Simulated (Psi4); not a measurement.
**SiPH5O2 (SMILES O[SiH2]OP): MP2/6-31G(d) (spherical functions)**

Aim: the vertical singlet–triplet gap of SiPH5O2 at MP2/6-31G* (spherical functions), from 2 runs. 

The calculation is run with Psi4 1.11.

1 further run of the same task is left out (set aside as unsound or not needed).

## 1. The system as given

The species is SiPH5O2 (9 atoms), meant as a singlet with charge 0. SMILES: `O[SiH2]OP`. The coordinates come from a PBE0-D4/def2-TZVP relaxation. This is one conformer, not always the lowest.

Bond lengths: O1–Si2 1.637 Å, Si2–O3 1.648 Å, O3–P4 1.646 Å, O1–H5 0.958 Å, Si2–H6 1.486 Å, Si2–H7 1.473 Å, P4–H8 1.424 Å, P4–H9 1.424 Å. Some angles: O1–Si2–O3 112.6°, Si2–O3–P4 125.8°, O1–Si2–H6 109.8°, O1–Si2–H7 106.9°, O3–Si2–H6 108.4°, O3–Si2–H7 105.8°, Si2–O1–H5 118.2°, O3–P4–H8 98.7°, O3–P4–H9 98.7°, H6–Si2–H7 113.3°.

## 2. A single-point energy at MP2/6-31G(d) (spherical functions)

File run.py:

```python
import numpy as np
from ase.calculators.psi4 import Psi4
from ase import Atoms

atoms = Atoms(['O', 'Si', 'O', 'P', 'H', 'H', 'H', 'H', 'H'], positions=[
    [-0.307900, 1.144300, -1.642900],
    [0.817700, 0.562000, -0.606400],
    [0.302400, -0.778100, 0.201800],
    [-0.942200, -0.834900, 1.277600],
    [-0.998700, 1.706900, -1.290600],
    [1.170600, 1.605300, 0.391300],
    [1.964500, 0.123500, -1.421100],
    [-0.305900, -1.590900, 2.302600],
    [-1.612000, -1.984300, 0.770600],
])
calc = Psi4(atoms=atoms, method='mp2', basis='6-31G*', memory='2200MB', num_threads=1, charge=0, multiplicity=1, label='psi4-calc', reference='rhf')
calc.psi4.set_options({'puream': True, 'e_convergence': 1e-09, 'd_convergence': 1e-08, 'scf_type': 'pk', 'num_frozen_docc': 12, 'mp2_type': 'conv'})
atoms.calc = calc

print(f'energy: {atoms.get_potential_energy():.6f} eV')
```

Run with:

```sh
$ python run.py
```

psi4-calc.dat:

```text
[...]
  Running in c1 symmetry.
[...]
  Nuclear repulsion =  233.152845558399036
[...]
  Multiplicity = 1
[...]
  Nalpha       = 25
  Nbeta        = 25
[...]
    Number of basis functions: 74
[...]
   @RHF iter   1:  -782.20956751747167   -7.62546e-01   7.28135e-03 DIIS/ADIIS
[...]
   @RHF iter  12:  -782.34644623445172   -1.70530e-12   3.70852e-09 DIIS
[...]
    Orbital Energies [Eh]
    ---------------------
    Doubly Occupied:
       1A    -79.978188     2A    -68.812631     3A    -20.569425
       4A    -20.567338     5A     -7.527781     6A     -6.165261
       7A     -5.421970     8A     -5.420792     9A     -5.419285
      10A     -4.272506    11A     -4.271669    12A     -4.271045
      13A     -1.362921    14A     -1.341136    15A     -0.861438
      16A     -0.752973    17A     -0.664926    18A     -0.622022
      19A     -0.609301    20A     -0.578681    21A     -0.545047
      22A     -0.511305    23A     -0.481596    24A     -0.457647
      25A     -0.374692
[...]
  @RHF Final Energy:  -782.34644623445172
   => Energetics <=
    Nuclear Repulsion Energy =            233.1528455583990365
    One-Electron Energy =               -1547.2754326364470217
    Two-Electron Energy =                 531.7761408435961812
    Total Energy =                       -782.3464462344517187
[...]
 Multipole Moments:
 ------------------------------------------------------------------------------------
     Multipole            Electronic (a.u.)      Nuclear  (a.u.)        Total (a.u.)
 ------------------------------------------------------------------------------------
 L = 1.  Multiply by 2.5417464519 to convert [e a0] to [Debye]
 Dipole X            :         -1.7124011            1.3339041           -0.3784970
 Dipole Y            :         -0.5044727            0.8263463            0.3218736
 Dipole Z            :          1.0448971           -0.5023799            0.5425172
 Magnitude           :                                                    0.7356544
[...]
	SCS-MP2 Total Energy (a.u.)        :  -782.87043381358137
	SOS-MP2 Total Energy (a.u.)        :  -782.82625520082968
	SCSN-MP2 Total Energy (a.u.)       :  -782.57970930978024
[...]
	SOS-PI-MP2 Total Energy (a.u.)     :  -782.90622336189267
[...]
	MP2 Total Energy (a.u.)            :  -782.87882287802154
[...]
```

The script printed:

```text
energy: -21303.217860 eV
```

It took 8.4 s on 1 thread of Intel Xeon Platinum 8259CL at 2.50GHz (Skylake/Cascade Lake), shared host; peak memory 0.32 GiB.

## 3. The triplet at the same level

File h5o2psi.xyz:

```xyz
9
H5O2PSi
O     -0.307900     1.144300    -1.642900
Si     0.817700     0.562000    -0.606400
O      0.302400    -0.778100     0.201800
P     -0.942200    -0.834900     1.277600
H     -0.998700     1.706900    -1.290600
H      1.170600     1.605300     0.391300
H      1.964500     0.123500    -1.421100
H     -0.305900    -1.590900     2.302600
H     -1.612000    -1.984300     0.770600
```

File job.py:

```python
import psi4

psi4.set_memory('2200 MB')
psi4.set_num_threads(1)
psi4.core.set_output_file('output.dat', False)

with open('h5o2psi.xyz') as f:
    atoms = ''.join(f.readlines()[2:])
molecule = psi4.geometry('0 3\n' + atoms + 'symmetry c1')

psi4.set_options({
    'reference': 'uhf',
    'puream': True,
    'e_convergence': 1e-09,
    'd_convergence': 1e-08,
    'scf_type': 'pk',
    'num_frozen_docc': 12,
    'mp2_type': 'conv',
    'maxiter': 100,
})

result, w = psi4.energy("mp2/6-31G*", return_wfn=True)
print(f'mp2/6-31G* energy: {result:.10f} Eh')
```

Run with:

```sh
$ python job.py
```

output.dat:

```text
[...]
  Running in c1 symmetry.
[...]
  Nuclear repulsion =  233.152845558399036
[...]
  Multiplicity = 3
[...]
  Nalpha       = 26
  Nbeta        = 24
[...]
    Number of basis functions: 74
[...]
   @UHF iter   1:  -781.98887974418415   -5.41858e-01   7.93003e-03 ADIIS/DIIS
[...]
   @UHF iter  19:  -782.17585654084269   -1.01181e-11   7.86995e-09 DIIS
[...]
   @S^2 Observed:                2.010367904E+00
[...]
    Orbital Energies [Eh]
    ---------------------
    Alpha Occupied:
       1A    -80.023762     2A    -68.811366     3A    -20.576009
       4A    -20.565495     5A     -7.568235     6A     -6.164057
       7A     -5.469959     8A     -5.464470     9A     -5.459628
      10A     -4.271415    11A     -4.270515    12A     -4.269821
      13A     -1.386913    14A     -1.345958    15A     -0.903091
      16A     -0.761809    17A     -0.685118    18A     -0.657891
      19A     -0.623830    20A     -0.591358    21A     -0.550551
      22A     -0.514924    23A     -0.492161    24A     -0.474851
      25A     -0.457941    26A     -0.194015
    Alpha Virtual:
[...]
  @UHF Final Energy:  -782.17585654084269
   => Energetics <=
    Nuclear Repulsion Energy =            233.1528455583990365
    One-Electron Energy =               -1546.6603538238177862
    Two-Electron Energy =                 531.3316517245759769
    Total Energy =                       -782.1758565408426875
  UHF NO Occupations:
  HONO-2 :   24  A 1.9970169
  HONO-1 :   25  A 1.0000000
[...]
 Multipole Moments:
 ------------------------------------------------------------------------------------
     Multipole            Electronic (a.u.)      Nuclear  (a.u.)        Total (a.u.)
 ------------------------------------------------------------------------------------
 L = 1.  Multiply by 2.5417464519 to convert [e a0] to [Debye]
 Dipole X            :         -1.7022974            1.3339041           -0.3683932
 Dipole Y            :         -0.2637333            0.8263463            0.5626130
 Dipole Z            :          0.9838594           -0.5023799            0.4814795
 Magnitude           :                                                    0.8270849
[...]
	SCS-MP2 Total Energy (a.u.)        :  -782.68772643124078
	SOS-MP2 Total Energy (a.u.)        :  -782.64241427867103
	SCSN-MP2 Total Energy (a.u.)       :  -782.41510470641128
[...]
	SOS-PI-MP2 Total Energy (a.u.)     :  -782.72017390164240
[...]
	MP2 Total Energy (a.u.)            :  -782.70059111340902
[...]
```

The script printed:

```text
mp2/6-31G* energy: -782.7005911134 Eh
```

It took 8.1 s on 1 thread of Intel Xeon Platinum 8259CL at 2.50GHz (Skylake/Cascade Lake), shared host; peak memory 0.32 GiB.

## 4. What came out

At MP2/6-31G* (spherical functions), 12 core orbitals frozen:

| quantity | value |
| --- | --- |
| singlet: total energy | -782.87882 Eh |
| singlet: HOMO energy (Hartree–Fock orbitals) | -10.20 eV |
| singlet: LUMO energy (Hartree–Fock orbitals) | 3.59 eV |
| singlet: HOMO–LUMO gap (Hartree–Fock orbitals) | 13.79 eV |
| singlet: correlation energy (12 core orbitals frozen) | -532.4 mEh |
| triplet: total energy | -782.70059 Eh |
| triplet: HOMO energy (Hartree–Fock orbitals) (highest over α and β) | -5.28 eV |
| triplet: LUMO energy (Hartree–Fock orbitals) (lowest over α and β) | -0.36 eV |
| triplet: correlation energy (12 core orbitals frozen) | -524.7 mEh |
| triplet: ⟨S²⟩ of the reference determinant | 2.010 |
| vertical energy of the triplet above the singlet | 4.850 eV |

At this shape the triplet lies 4.85 eV (468 kJ/mol) above the singlet.
